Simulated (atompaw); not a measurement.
**A PAW (atompaw) potential for curium, from input to tests**

Aim: build the potential from the settings below, then test how well it stands in for the atom: scattering, ghost states and the plane-wave cutoff that it needs.

Method: atompaw 4.2.0.5, PBE, scalar-relativistic.

### Step 1. Starting point

Typed settings, in words:

| Item | Value |
| --- | --- |
| element | curium (Cm, Z = 96) |
| type | PAW |
| frozen core | [Xe] 4f14 5d10 |
| valence charge | 18 |
| reference configuration | 5f7 6s2 6p6 6d1 7s2 7p0 |
| partial waves | 6s (bound): rc 2.40 bohr; 7s (bound): rc 2.65 bohr; 6p (bound): rc 2.60 bohr; 7p (bound, empty): rc 3.00 bohr; 6d (bound): rc 3.00 bohr; 6d channel at 0.45 Ry: rc 3.00 bohr; 5f (bound): rc 1.05 bohr; 5f channel at 1.85 Ry: rc 1.05 bohr |
| local potential | ultrasoft scheme with l = 4 at 0 Ry, radius 2.15 bohr |
| core correction | smooth core density matched at 2.45 bohr |
| augmentation charge | besselshape compensation charge, radius 2.20 bohr; PAW radius 3.00 bohr; waves and projectors: custom polynom vanderbiltortho |

An earlier all-electron run gives the scale for the radii.

All-electron outer shells of the reference configuration (PBE, scalar-relativistic, ld1.x):

```tsv
shell	level (eV)	outermost node (bohr)	outermost maximum (bohr)
5p	-247.49	0.38	0.65
5d	-121.04	0.40	0.73
6s	-56.05	0.72	1.23
6p	-25.95	0.82	1.49
5f	-6.80	0.40	0.91
7s	-4.53	1.60	3.23
6d	-2.01	0.98	2.25
7p	-1.11	2.06	4.82
```

### Step 2. Generation

Contents of Cm.input:

```
Cm 96
GGA-PBE scalarrelativistic loggrid 2001 logderivrange -6 5 276
7 7 6 5 0 0
7 1 0
6 2 1
5 3 7
0 0 0
c
c
c
c
c
v
v
c
c
c
c
v
v
c
c
c
v
c
v
3
3.00 2.20 2.15 2.45
n
n
y
0.45
n
y
1.85
n
custom polynom vanderbiltortho besselshape
4 0 ultrasoft
2.40
2.65
2.60
3.00
3.00
3.00
1.05
1.05
PWSCFOUT
UPFDX 0.0125d0 UPFXMIN -7.d0 UPFZMESH 96.d0
END
```

On the command line:

```
$ atompaw < Cm.input > Cm.log
```

Output in the file Cm (summary file):

```text
 Completed calculations for Cm (AE)

 Exchange-correlation type: GGA, Perdew-Burke-Ernzerhof

 Radial integration grid is logarithmic 
 r0 =   7.2470609E-05 h =   6.9571785E-03   n =      2001 rmax =   8.0000000E+01

 Scalar relativistic calculation

 AEatom converged in  40 iterations
   nz     =  96.00
   delta  =       1.883321763943E-15

 All Electron Orbital energies:         
  n  l      occupancy      energy
  1  0      2.0000000E+00 -9.4802905E+03
  2  0      2.0000000E+00 -1.8021927E+03
  3  0      2.0000000E+00 -4.6143840E+02
  4  0      2.0000000E+00 -1.2071023E+02
  5  0      2.0000000E+00 -2.7512302E+01
  6  0      2.0000000E+00 -4.1197810E+00
  7  0      2.0000000E+00 -3.3271247E-01
  2  1      6.0000000E+00 -1.4717733E+03
  3  1      6.0000000E+00 -3.7073487E+02
  4  1      6.0000000E+00 -9.1163592E+01
  5  1      6.0000000E+00 -1.8190358E+01
  6  1      6.0000000E+00 -1.9072927E+00
  7  1      0.0000000E+00 -8.1756462E-02
  3  2      1.0000000E+01 -2.9766540E+02
  4  2      1.0000000E+01 -6.3372872E+01
  5  2      1.0000000E+01 -8.8965289E+00
  6  2      1.0000000E+00 -1.4749903E-01
  4  3      1.4000000E+01 -3.4567347E+01
  5  3      7.0000000E+00 -4.9976297E-01

 Total energy
   Total                    :   -62451.32675695233775

 ---
 Completed calculations for Cm (SC)

 Exchange-correlation type: GGA, Perdew-Burke-Ernzerhof

 Radial integration grid is logarithmic 
 r0 =   7.2470609E-05 h =   6.9571785E-03   n =      2001 rmax =   8.0000000E+01

 Scalar relativistic calculation

 SCatom converged in   4 iterations
   nz     =  96.00
   delta  =       7.713101389596E-16

 Valence Electron Orbital energies:         
  n  l      occupancy      energy
   6  0      2.0000000E+00 -4.1197810E+00
   7  0      2.0000000E+00 -3.3271247E-01
   6  1      6.0000000E+00 -1.9072927E+00
   7  1      0.0000000E+00 -8.1756462E-02
   6  2      1.0000000E+00 -1.4749903E-01
   5  3      7.0000000E+00 -4.9976296E-01

 Total energy
   Total                    :   -62451.32675689079042
   Valence                  :    -1181.12206683076374

 PAW parameters: 
       lmax =            3
         rc =    3.0197452301138257     
        irc =         1530
   rc_shape =    2.2080076912007858     
    rc_vloc =    2.1623992821136784     
    rc_core =    2.4508907791882248     
   Vloc: Non norm-conserving form with l= 4;e=   0.0000E+00
   Projector type: polynomial pseudization + Vanderbilt ortho.
   Bessel compensation charge shape zeroed at   2.2080E+00

 Number of basis functions     8
 No.   n  nodes  l      Energy         Cp coeff         Occ
  1    6    5    0   -0.4119781E+01  0.6368674E+00  0.2000000E+01
  2    7    6    0   -0.3327125E+00  0.9052619E+01  0.2000000E+01
  3    6    4    1   -0.1907293E+01  0.1017288E+01  0.6000000E+01
  4    7    5    1   -0.8175646E-01  0.4623756E+02  0.0000000E+00
  5    6    3    2   -0.1474990E+00  0.1254517E+03  0.1000000E+01
  6  999    4    2    0.4500000E+00  0.2901105E+01  0.0000000E+00
  7    5    1    3   -0.4997630E+00  0.2555168E+03  0.7000000E+01
  8  999    2    3    0.1850000E+01  0.6331913E+03  0.0000000E+00

 Eigenvalues of overlap operator (in the basis of projectors):
    1        1.10410085E-01
    2        5.37747533E-01
    3        8.93485064E-01
    4        1.39654746E+00
    5        3.00742359E+01
    6        6.42534181E+02
    7        9.95034636E+02
    8        6.25049076E+06

 Orbital leakage outside PAW augmentation regions
   orb  is_core?  %out_of_sphere
   1 0    T           0.00
   2 0    T           0.00
   3 0    T          -0.00
   4 0    T           0.00
   5 0    T           0.00
   6 0    F           0.20
   7 0    F          71.25
   2 1    T           0.00
   3 1    T           0.00
   4 1    T           0.00
   5 1    T           0.00
   6 1    F           2.52
   7 1    F          94.70
   3 2    T          -0.00
   4 2    T           0.00
   5 2    T           0.00
   6 2    F          46.09
   4 3    T           0.00
   5 3    F           1.50

 Summary of PAW energies
   Total valence energy     :  -1181.12205642507274
   Smooth energy            :    117.86468447584679
   One center               :  -1298.98674090091959
   Smooth kinetic           :    107.38995820460049
   Vloc energy              :      1.55350143296764
   Smooth exch-corr         :    -19.63816545802143
   One-center xc            :  -1000.34756644133097
```

It took 15 s on 1 thread of Intel Xeon Platinum 8488C, shared host.

Partial waves on a coarse radial grid (AE all-electron, PS pseudo):

```
r (bohr)    7s AE    7s PS    6d AE   6d PS
   0.115   0.0803  -0.0470  -0.0774  0.0003
   0.231  -0.1244  -0.0919   0.1581  0.0025
   0.346   0.0282  -0.1317   0.0705  0.0081
   0.462   0.1704  -0.1648  -0.1278  0.0189
   0.577   0.1370  -0.1890  -0.2420  0.0357
   0.692   0.0054  -0.2030  -0.2454  0.0593
   0.808  -0.1340  -0.2059  -0.1707  0.0901
   0.923  -0.2305  -0.1970  -0.0588  0.1273
   1.038  -0.2730  -0.1765   0.0629  0.1703
   1.154  -0.2669  -0.1446   0.1795  0.2184
   1.269  -0.2242  -0.1027   0.2812  0.2691
   1.385  -0.1569  -0.0517   0.3671  0.3215
   1.500  -0.0767   0.0058   0.4356  0.3726
   1.615   0.0089   0.0682   0.4887  0.4209
   1.731   0.0950   0.1338   0.5288  0.4652
   1.846   0.1761   0.1993   0.5571  0.5031
   1.962   0.2512   0.2635   0.5761  0.5342
   2.077   0.3179   0.3235   0.5872  0.5573
   2.192   0.3761   0.3782   0.5921  0.5728
   2.308   0.4264   0.4270   0.5921  0.5810
   2.423   0.4682   0.4683   0.5883  0.5827
   2.538   0.5025   0.5025   0.5815  0.5792
   2.654   0.5301   0.5301   0.5723  0.5716
   2.769   0.5511   0.5511   0.5615  0.5613
   2.885   0.5667   0.5667   0.5492  0.5492
   3.000   0.5771   0.5771   0.5362  0.5362
```

### Step 3. Does it scatter like the atom?

Taken from the files of the generation run. The phase is arctan(r·u′/u) with u = r·R, unwrapped, with energies in Ry. A pole is an energy at which the radial function vanishes at the test radius. The pseudo phase is shifted by a multiple of π to meet the all-electron one at the reference energy. Levels narrower than the energy grid can be missing from the poles. The last column is the largest difference on the grid between −1 and +1 Ry.

| channel | radius (bohr) | reference (Ry) | poles AE | poles PS | window around the reference with phases within 0.05 rad (Ry) | largest difference near zero (rad) |
| --- | --- | --- | --- | --- | --- | --- |
| s | 3.02 | -0.33 | -4.09, 2.01 | -4.09, 1.83, 4.33 | below 2.4 | 0.007 |
| p | 3.02 | -0.08 | -1.75, 3.82 | -1.75, 2.71 | below 0.8 | 0.083 |
| d | 3.02 | -0.15 | 0.74 | 0.74 | below 3.0 | 0.000 |
| f | 3.02 | -0.50 | -0.44, 3.70 | -0.44, 3.73 | the whole range | 0.001 |

Phases (rad) along the scan:

```
E (Ry)    p AE    p PS    s AE    s PS
 -6.00   1.426   1.425   1.421   1.421
 -5.52   1.418   1.417   1.412   1.412
 -5.04   1.409   1.408   1.400   1.400
 -4.56   1.398   1.397   1.377   1.377
 -4.08   1.384   1.383  -1.606  -1.606
 -3.60   1.365   1.364  -1.750  -1.750
 -3.12   1.336   1.335  -1.778  -1.778
 -2.64   1.276   1.275  -1.806  -1.807
 -2.16   0.913   0.909  -1.845  -1.845
 -1.68  -1.618  -1.619  -1.903  -1.903
 -1.20  -1.757  -1.758  -2.007  -2.008
 -0.72  -1.834  -1.835  -2.251  -2.251
 -0.24  -1.930  -1.930  -3.054  -3.054
  0.24  -2.104  -2.106  -4.123  -4.127
  0.72  -2.574  -2.601  -4.467  -4.473
  1.20  -3.690  -3.803  -4.601  -4.611
  1.68  -4.289  -4.377  -4.676  -4.692
  2.16  -4.494  -4.578  -4.728  -4.757
  2.64  -4.593  -4.696  -4.770  -4.840
  3.12  -4.653  -4.811  -4.812  -5.105
  3.60  -4.696  -5.044  -4.860  -7.559
  4.08  -4.731  -6.590  -4.927  -7.809
  4.56  -4.763  -7.533  -5.041  -7.884
```

### Step 4. Plane-wave convergence, by spherical Bessel functions

A separate test, outside the generator: the pseudo-atom's Hamiltonian at the reference potential is diagonalised in spherical Bessel functions j_l(qr) that vanish at 20 bohr, with q² up to the cutoff.

All-electron valence levels (Ry): 6s -4.1198, 7s -0.3327, 6p -1.9073, 7p -0.0818, 6d -0.1475, 5f -0.4998. The lowest levels of each channel (Ry) by cutoff; the last column sums, over occupied levels, occupation times the distance from the level at 400 Ry. A positive value at high cutoff is not a bound level.

| cutoff (Ry) | s #1 | s #2 | p #1 | p #2 | d #1 | f #1 | Σ f·Δε (mRy) |
| --- | --- | --- | --- | --- | --- | --- | --- |
| 8 | -4.1140 | -0.3324 | -1.8846 | -0.0815 | -0.1456 | 0.0957 | 4318.6 |
| 18 | -4.1197 | -0.3327 | -1.9070 | -0.0817 | -0.1475 | 0.0956 | 4169.4 |
| 35 | -4.1198 | -0.3327 | -1.9073 | -0.0817 | -0.1475 | 0.0955 | 4167.2 |
| 55 | -4.1198 | -0.3327 | -1.9073 | -0.0817 | -0.1475 | 0.0730 | 4009.4 |
| 80 | -4.1198 | -0.3327 | -1.9073 | -0.0817 | -0.1475 | -0.4669 | 229.7 |
| 120 | -4.1198 | -0.3327 | -1.9073 | -0.0817 | -0.1475 | -0.4961 | 25.4 |
| 160 | -4.1198 | -0.3327 | -1.9073 | -0.0817 | -0.1475 | -0.4990 | 5.3 |
| 200 | -4.1198 | -0.3327 | -1.9073 | -0.0817 | -0.1475 | -0.4995 | 1.5 |
| 260 | -4.1198 | -0.3327 | -1.9073 | -0.0817 | -0.1475 | -0.4997 | 0.4 |
| 350 | -4.1198 | -0.3327 | -1.9073 | -0.0817 | -0.1475 | -0.4998 | 0.1 |
| 400 | -4.1198 | -0.3327 | -1.9073 | -0.0817 | -0.1475 | -0.4998 | 0.0 |

The sum stays within 10 mRy from 160 Ry and within 1 mRy from 260 Ry. The sum leaves out empty levels, which can need more. Ghost test: no level below the all-electron spectrum of its channel (s, p, d, f tested).

### Step 5. Summary of results

| quantity | value |
| --- | --- |
| cutoffs for 10 and 1 mRy, occupied levels | 160 Ry and 260 Ry |
| bound ghosts | none found |
| largest phase difference near zero energy, channels read | 0.083 rad |
| lowest eigenvalue of the overlap (Bessel basis) | 0.687 (s) |
| share of valence orbitals outside the PAW sphere | 6s 0 %, 7s 71 %, 6p 3 %, 7p 95 %, 6d 46 %, 5f 2 % |
| UPF file | written |

What this shows: The potential is very hard: the looser tolerance needs 160 Ry. The slowest occupied level is 5f: taken alone it needs 160 Ry to come within 1 mRy, against 12 Ry for 6s. It is free of bound ghosts as far as tested. Of the channels read, p scatters worst near zero energy, by up to 0.08 rad.
